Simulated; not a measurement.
# LuMgCdTe3: a short molecular-dynamics run

A trajectory of LuMgCdTe3, a partly substituted structure with 12 atoms that was not relaxed first: 30 steps of 1 fs under a Nosé-Hoover thermostat at 100 K.

Method: DFT revPBE, plane waves, PAW, scalar-relativistic, no spin polarisation.

## 1. Starting point

The cell holds 12 atoms (Cd2Lu2Mg2Te6): a = 4.213 Å, b = 8.297 Å, c = 10.925 Å, α = 90.71°, β = 90.57°, γ = 75.34°.

As a file:

```xyz
12
Lattice="4.2128 0.0018 0.0210 2.1029 -8.0258 0.0511 -0.0552 0.0563 -10.9242" Properties=species:S:1:pos:R:3 pbc="T T T"
Mg    4.3944   -4.1546   -2.6172
Mg    2.0125   -3.8225   -8.3269
Lu    4.1805    0.0160   -5.2211
Lu    2.2633   -7.9679    0.0385
Cd    2.0903   -0.8280   -2.6603
Cd    4.2593   -7.3508   -8.0541
Te    2.2456   -1.8917   -5.0819
Te    4.0914   -6.0529  -10.4303
Te    4.2079   -6.0379   -5.8269
Te    2.1568   -1.8917   -0.5160
Te    2.1247   -6.9922   -2.5899
Te    4.3161   -0.6242   -8.3026
```

## 2. Molecular dynamics

input.yaml reads:

```yaml
crystal:
  lattice:
    - [4.212828, 0.00183, 0.021001]
    - [2.102946, -8.025766, 0.051086]
    - [-0.05516, 0.056257, -10.924247]
  atoms:
    - { symbol: Mg, position: [0.786935, 0.519544, 0.243521] }
    - { symbol: Mg, position: [0.247261, 0.481702, 0.76497] }
    - { symbol: Lu, position: [0.997814, 0.001598, 0.479864] }
    - { symbol: Lu, position: [0.041659, 0.992809, 0.001201] }
    - { symbol: Cd, position: [0.446979, 0.104987, 0.244869] }
    - { symbol: Cd, position: [0.560905, 0.92123, 0.742656] }
    - { symbol: Te, position: [0.419823, 0.239071, 0.467116] }
    - { symbol: Te, position: [0.603843, 0.761051, 0.9595] }
    - { symbol: Te, position: [0.628388, 0.756228, 0.538139] }
    - { symbol: Te, position: [0.394715, 0.236143, 0.049101] }
    - { symbol: Te, position: [0.071768, 0.872924, 0.241296] }
    - { symbol: Te, position: [0.99289, 0.083346, 0.762318] }
kpoints:
  mp_grid: { grid: [4, 2, 2] }
magnetization:
  spin_polarized: false
scf:
  occupations: { method: gaussian, width: 0.1 }
  convergence: { dr2_threshold: 1.0e-09 }
hamiltonian:
  pseudopotentials: { kind: paw }
  xc: revpbe
basis:
  ecutwfc: 420
md:
  timestep: 1.0
  n_steps: 30
  ensemble: nvt_nose_hoover
  temperature: 100.0
  initial_velocities: maxwell_boltzmann
  seed: 366840
```

Run with:

```console
$ dft run input.yaml --threads 2 --pin off --max-ram 2560MiB --backend cpu --events-out ev --progress --plain --runs-dir out
```

The log of the run, shortened:

```text
Warning: md: disabling space-group detection — thermal motion breaks the input geometry's symmetry, so no spatial operation reduces the k-mesh or symmetrises the density; time reversal is kept, so that k and −k are solved as one point where they differ and the mesh holds both, and exact [...]
Warning: RAYON_NUM_THREADS=2 ignored (pool sized by the plan → 2); use --threads N
[...]
Pseudopotentials: kind: paw
Pseudopotential: Mg, paw, valence charge 10, recommended cutoff 420 eV (normal), Mg.paw
Pseudopotential: Lu, paw, valence charge 25, recommended cutoff 420 eV (normal), Lu.paw
Pseudopotential: Cd, paw, valence charge 20, recommended cutoff 420 eV (normal), Cd.paw
Pseudopotential: Te, paw, valence charge 16, recommended cutoff 420 eV (normal), Te.paw
Functional definition: revPBE
[...]
Crystal: 12 atoms, lattice volume = 369.385 Å³
Basis set: ecut = 420 eV, 7163 PW (Γ), exchange–correlation on 60×120×150 points (8 copies of the dense FFT grid, shifted against one another)
Bands: 124, of which v1, the nominal top of the filled ones, is band 103 counted from 1 (102 counted from 0)
Symmetry: 1 space group operations
k-points: 12 of 16 (time reversal used)
[...]
SCF iter   1: F=—  HF=-91775.035253 eV  |F-HF|=—  |Δ(HF+E_count)|=         —  Δρ=2.81e-3  dr2=1.76e-1  ethr=1.77e-3  ⟨swp⟩=7.8  Hψ=6690  notcnv=0  defer=44
[...]
md step     0: t =     0.00 fs  T =   100.0 K  F+E_penalty+E_count = -91775.00713973 eV  E_kin = 0.142186 eV  conserved = -91774.86495373 eV  (14 SCF iters)
[...]
SCF iter   4: F=—  HF=-91775.016195 eV  |F-HF|=—  |Δ(HF+E_count)|=   8.75e-5  Δρ=9.57e-6  dr2=6.12e-7  ethr=6.78e-10  ⟨swp⟩=3.0  Hψ=3771  notcnv=0
```

## 3. More of the same log

Output, continued, shortened:

```text
SCF iter   5: F=—  HF=-91775.016195 eV  |F-HF|=—  |Δ(HF+E_count)|=   1.25e-7  Δρ=2.67e-6  dr2=6.50e-8  ethr=2.97e-10  ⟨swp⟩=2.0  Hψ=2542  notcnv=0
[...]
md step     1: t =     1.00 fs  T =   106.4 K  F+E_penalty+E_count = -91775.01619464 eV  E_kin = 0.151236 eV  conserved = -91774.86495812 eV  (8 SCF iters)
[...]
md step     8: t =     8.00 fs  T =   301.3 K  F+E_penalty+E_count = -91775.29432605 eV  E_kin = 0.428407 eV  conserved = -91774.86507143 eV  (3 SCF iters)
[...]
md step    15: t =    15.00 fs  T =   692.8 K  F+E_penalty+E_count = -91775.86960518 eV  E_kin = 0.985122 eV  conserved = -91774.86525806 eV  (2 SCF iters)
[...]
md step    22: t =    22.00 fs  T =  1119.7 K  F+E_penalty+E_count = -91776.58730275 eV  E_kin = 1.592027 eV  conserved = -91774.86542326 eV  (4 SCF iters)
[...]
md step    30: t =    30.00 fs  T =  1421.7 K  F+E_penalty+E_count = -91777.39154016 eV  E_kin = 2.021521 eV  conserved = -91774.86554871 eV  (10 SCF iters)
SCF converged after 10 iterations
Free energy (F): -91777.391540 eV
[...]
E sigma→0 (E₀):  -91777.376290 eV
Entropy (-TS):   -0.030500 eV (-2.542 meV/atom)
Fermi energy:    9.250665 eV
[...]
--- Forces (eV/Å), atoms counted from 1 ---
  atom   1  Mg     0.00826492    -0.09323788     0.07683418
  atom   2  Mg    -0.01546203     0.01226728    -0.10363552
  atom   3  Lu     0.31499483    -0.07405721    -1.19700813
  atom   4  Lu    -0.69669482    -0.23979300    -0.12702998
  atom   5  Cd     0.24959011     0.24246879    -0.16016151
  atom   6  Cd    -0.19384534     0.76165812    -0.71532715
  atom   7  Te    -0.44374667    -1.56507104    -0.63795727
  atom   8  Te     0.61030361     2.03401273    -0.34357893
[...]
--- MD trajectory: 30 steps, t = 0.0 → 30.0 fs ---
  final state: T = 1421.7 K   F+E_penalty+E_count = -91777.39154016 eV   E_kin = 2.021521 eV
  conserved energy: peak-to-peak 5.950e-4 eV (4.958e-5 eV/atom) over 30.0 fs
```

Run time: 6.5 min. Hardware: 2 threads of Intel Xeon Platinum 8259CL at 2.50GHz (Skylake/Cascade Lake), shared host; peak memory 1.3 GiB.

## 4. Frames and traces

The trajectory, every 2 steps (energies from step 0); msd is the mean square displacement from the start, the centre of mass held:

| time (fs) | T (K) | potential energy change (meV/atom) | conserved energy change (meV/atom) | msd Te (Å²) | msd Cd (Å²) | msd Lu (Å²) | msd Mg (Å²) |
| --- | --- | --- | --- | --- | --- | --- | --- |
| 0.0 | 100 | 0.0 | 0.00 | 0.000 | 0.000 | 0.000 | 0.000 |
| 2.0 | 118 | -2.2 | 0.00 | 0.000 | 0.000 | 0.000 | 0.000 |
| 4.0 | 159 | -7.0 | 0.00 | 0.000 | 0.000 | 0.000 | 0.000 |
| 6.0 | 221 | -14.3 | -0.01 | 0.000 | 0.000 | 0.000 | 0.000 |
| 8.0 | 301 | -23.9 | -0.01 | 0.000 | 0.000 | 0.000 | 0.000 |
| 10.0 | 399 | -35.6 | -0.01 | 0.000 | 0.000 | 0.000 | 0.000 |
| 12.0 | 510 | -49.1 | -0.02 | 0.001 | 0.001 | 0.000 | 0.000 |
| 14.0 | 630 | -64.0 | -0.02 | 0.001 | 0.001 | 0.001 | 0.000 |
| 16.0 | 756 | -80.0 | -0.03 | 0.002 | 0.002 | 0.001 | 0.001 |
| 18.0 | 883 | -96.9 | -0.03 | 0.003 | 0.003 | 0.001 | 0.001 |
| 20.0 | 1006 | -114.2 | -0.04 | 0.004 | 0.003 | 0.001 | 0.001 |
| 22.0 | 1120 | -131.7 | -0.04 | 0.005 | 0.005 | 0.002 | 0.001 |
| 24.0 | 1220 | -149.1 | -0.04 | 0.007 | 0.006 | 0.002 | 0.002 |
| 26.0 | 1305 | -166.2 | -0.04 | 0.009 | 0.007 | 0.003 | 0.002 |
| 28.0 | 1372 | -182.8 | -0.05 | 0.011 | 0.009 | 0.003 | 0.002 |
| 30.0 | 1422 | -198.7 | -0.05 | 0.014 | 0.010 | 0.004 | 0.003 |

time (fs), T (K) and a bar:
```
      0.0        100 
      1.0        106 
      3.0        136 #
      4.0        159 #
      5.0        187 ##
      7.0        259 ####
      8.0        301 #####
      9.0        348 ######
     10.0        399 #######
     12.0        510 #########
     13.0        569 ###########
     14.0        630 ############
     16.0        756 ###############
     17.0        820 ################
     18.0        883 ##################
     20.0       1006 #####################
     21.0       1064 ######################
     22.0       1120 #######################
     23.0       1172 ########################
     25.0       1265 ##########################
     26.0       1305 ###########################
     27.0       1341 ############################
     29.0       1399 #############################
     30.0       1422 ##############################
```

## 5. Snapshots as a file

Extended XYZ, with forces in eV/Å:

```xyz
12
Lattice="4.213 0.002 0.021 2.103 -8.026 0.051 -0.055 0.056 -10.924" Properties=species:S:1:pos:R:3:forces:R:3 pbc="T T T" time_fs=4.0 T=159 dE=-0.0839
Mg    4.397   -4.159   -2.618    0.013   -0.197    0.084
Mg    2.011   -3.819   -8.329   -0.027   -0.033   -0.067
Lu    4.182    0.022   -5.222    0.879    0.710   -1.147
Lu    2.261   -7.970    0.040   -1.442   -0.471   -0.631
Cd    2.088   -0.828   -2.665    0.064    1.412   -2.695
Cd    4.266   -7.348   -8.049    0.942    2.051   -0.204
Te    2.247   -1.897   -5.083   -0.918   -2.596   -0.789
Te    4.088   -6.050  -10.425    1.200    3.189   -0.463
Te    4.205   -6.034   -5.834    0.086    2.285    1.374
Te    2.156   -1.894   -0.516    0.383   -3.635    3.509
Te    2.129   -6.994   -2.593   -0.214    2.254   -0.321
Te    4.315   -0.629   -8.299   -0.967   -4.968    1.350
12
Lattice="4.213 0.002 0.021 2.103 -8.026 0.051 -0.055 0.056 -10.924" Properties=species:S:1:pos:R:3:forces:R:3 pbc="T T T" time_fs=8.0 T=301 dE=-0.2872
Mg    4.400   -4.165   -2.617    0.013   -0.188    0.085
Mg    2.009   -3.816   -8.331   -0.026   -0.030   -0.070
Lu    4.185    0.029   -5.224    0.811    0.605   -1.166
Lu    2.257   -7.972    0.042   -1.386   -0.441   -0.601
Cd    2.085   -0.826   -2.673    0.094    1.295   -2.448
Cd    4.273   -7.343   -8.043    0.755    1.902   -0.312
Te    2.248   -1.906   -5.084   -0.863   -2.488   -0.791
Te    4.085   -6.044  -10.421    1.155    3.099   -0.459
Te    4.202   -6.027   -5.839    0.090    2.303    1.440
Te    2.156   -1.901   -0.512    0.362   -3.475    3.273
Te    2.133   -6.993   -2.596   -0.243    2.247   -0.249
Te    4.313   -0.640   -8.293   -0.760   -4.828    1.299
12
Lattice="4.213 0.002 0.021 2.103 -8.026 0.051 -0.055 0.056 -10.924" Properties=species:S:1:pos:R:3:forces:R:3 pbc="T T T" time_fs=11.0 T=453 dE=-0.5056
Mg    4.403   -4.171   -2.617    0.012   -0.179    0.085
Mg    2.007   -3.814   -8.333   -0.024   -0.027   -0.074
Lu    4.187    0.035   -5.226    0.750    0.517   -1.178
Lu    2.254   -7.975    0.042   -1.322   -0.413   -0.562
Cd    2.083   -0.824   -2.681    0.118    1.170   -2.176
Cd    4.279   -7.338   -8.040    0.594    1.768   -0.394
Te    2.247   -1.914   -5.086   -0.812   -2.390   -0.790
Te    4.085   -6.037  -10.418    1.103    3.002   -0.452
Te    4.200   -6.019   -5.841    0.092    2.300    1.475
Te    2.156   -1.909   -0.507    0.337   -3.299    3.009
Te    2.136   -6.990   -2.599   -0.262    2.230   -0.192
Te    4.311   -0.652   -8.288   -0.585   -4.679    1.250
12
Lattice="4.213 0.002 0.021 2.103 -8.026 0.051 -0.055 0.056 -10.924" Properties=species:S:1:pos:R:3:forces:R:3 pbc="T T T" time_fs=15.0 T=693 dE=-0.8625
Mg    4.406   -4.179   -2.616    0.011   -0.165    0.085
Mg    2.005   -3.811   -8.337   -0.023   -0.021   -0.079
Lu    4.191    0.043   -5.230    0.659    0.390   -1.193
Lu    2.248   -7.978    0.043   -1.212   -0.372   -0.491
Cd    2.081   -0.819   -2.694    0.150    0.973   -1.740
Cd    4.288   -7.328   -8.035    0.375    1.569   -0.498
Te    2.246   -1.928   -5.090   -0.735   -2.239   -0.782
Te    4.085   -6.024  -10.414    1.013    2.837   -0.438
Te    4.198   -6.008   -5.843    0.095    2.274    1.501
Te    2.156   -1.922   -0.497    0.295   -3.008    2.579
Te    2.140   -6.984   -2.603   -0.285    2.191   -0.117
Te    4.308   -0.673   -8.279   -0.345   -4.429    1.171
12
Lattice="4.213 0.002 0.021 2.103 -8.026 0.051 -0.055 0.056 -10.924" Properties=species:S:1:pos:R:3:forces:R:3 pbc="T T T" time_fs=19.0 T=945 dE=-1.2657
Mg    4.409   -4.188   -2.614    0.010   -0.148    0.084
Mg    2.002   -3.809   -8.340   -0.021   -0.014   -0.085
Lu    4.195    0.050   -5.235    0.563    0.259   -1.202
Lu    2.241   -7.981    0.043   -1.081   -0.330   -0.403
Cd    2.078   -0.813   -2.710    0.182    0.760   -1.271
Cd    4.298   -7.317   -8.032    0.172    1.355   -0.588
Te    2.244   -1.944   -5.094   -0.653   -2.071   -0.762
Te    4.086   -6.008  -10.411    0.909    2.642   -0.418
Te    4.195   -5.993   -5.843    0.098    2.221    1.501
Te    2.157   -1.940   -0.483    0.246   -2.679    2.109
Te    2.143   -6.976   -2.607   -0.303    2.135   -0.044
Te    4.304   -0.699   -8.270   -0.122   -4.131    1.080
12
Lattice="4.213 0.002 0.021 2.103 -8.026 0.051 -0.055 0.056 -10.924" Properties=species:S:1:pos:R:3:forces:R:3 pbc="T T T" time_fs=22.0 T=1120 dE=-1.5802
Mg    4.411   -4.195   -2.612    0.010   -0.134    0.083
Mg    2.001   -3.807   -8.343   -0.020   -0.008   -0.090
Lu    4.198    0.056   -5.239    0.491    0.162   -1.206
Lu    2.236   -7.984    0.042   -0.976   -0.300   -0.330
Cd    2.077   -0.808   -2.722    0.204    0.603   -0.928
Cd    4.305   -7.307   -8.029    0.041    1.190   -0.642
Te    2.242   -1.957   -5.098   -0.592   -1.937   -0.739
Te    4.088   -5.994  -10.409    0.827    2.482   -0.401
Te    4.194   -5.981   -5.842    0.101    2.164    1.481
Te    2.157   -1.954   -0.472    0.207   -2.423    1.758
Te    2.145   -6.968   -2.610   -0.314    2.083    0.008
Te    4.301   -0.721   -8.262    0.021   -3.882    1.005
12
Lattice="4.213 0.002 0.021 2.103 -8.026 0.051 -0.055 0.056 -10.924" Properties=species:S:1:pos:R:3:forces:R:3 pbc="T T T" time_fs=26.0 T=1305 dE=-1.9944
Mg    4.415   -4.205   -2.610    0.009   -0.114    0.080
Mg    1.998   -3.805   -8.348   -0.018    0.002   -0.097
Lu    4.203    0.064   -5.246    0.399    0.038   -1.205
Lu    2.228   -7.988    0.042   -0.834   -0.266   -0.228
Cd    2.075   -0.801   -2.740    0.229    0.410   -0.511
Cd    4.314   -7.293   -8.027   -0.098    0.971   -0.692
Te    2.238   -1.977   -5.103   -0.514   -1.752   -0.696
Te    4.091   -5.974  -10.407    0.716    2.259   -0.374
Te    4.192   -5.963   -5.839    0.106    2.064    1.432
Te    2.158   -1.976   -0.455    0.155   -2.088    1.320
Te    2.148   -6.955   -2.614   -0.323    2.002    0.070
Te    4.297   -0.754   -8.251    0.173   -3.527    0.900
12
Lattice="4.213 0.002 0.021 2.103 -8.026 0.051 -0.055 0.056 -10.924" Properties=species:S:1:pos:R:3:forces:R:3 pbc="T T T" time_fs=30.0 T=1422 dE=-2.3844
Mg    4.418   -4.215   -2.607    0.008   -0.093    0.077
Mg    1.996   -3.802   -8.353   -0.015    0.012   -0.104
Lu    4.208    0.072   -5.253    0.315   -0.074   -1.197
Lu    2.219   -7.991    0.041   -0.697   -0.240   -0.127
Cd    2.074   -0.794   -2.757    0.250    0.242   -0.160
Cd    4.323   -7.279   -8.026   -0.194    0.762   -0.715
Te    2.235   -1.997   -5.109   -0.444   -1.565   -0.638
Te    4.094   -5.952  -10.406    0.610    2.034   -0.344
Te    4.190   -5.943   -5.835    0.112    1.943    1.358
Te    2.160   -1.999   -0.438    0.106   -1.773    0.935
Te    2.150   -6.941   -2.617   -0.327    1.910    0.123
Te    4.294   -0.789   -8.239    0.276   -3.158    0.792
```

## 6. Summary of results

| quantity | value |
| --- | --- |
| length | 30 steps of 1 fs |
| temperature, first and last step | 100 and 1422 K |
| temperature, second half | mean 1111 K, from 693 to 1422 K |
| potential energy, second half | -136 meV/atom from the start |
| largest change of the conserved energy | 0.05 meV/atom |
| mean square displacement, second half | Te 0.006, Cd 0.005, Lu 0.002, Mg 0.001 Å² |

Against a set 100 K the second half averages 1111 K, going from 693 to 1422 K over that half; the potential energy of that half lies 136 meV/atom under the start, so the atoms have moved to lower-lying arrangements, and the energy set free heats the cell. The conserved energy strays from its start by at most 0.05 meV/atom, under 0.1 % of the mean kinetic energy, which is good for a step of 1 fs. The farthest move is 0.18 Å, against a mean nearest distance of 2.7 Å at the start: no atom has changed site so far. Settings off the usual here: scf.convergence.dr2_threshold, hamiltonian.xc. A run of 30 fs with 12 atoms shows the motion but fixes no equilibrium value.
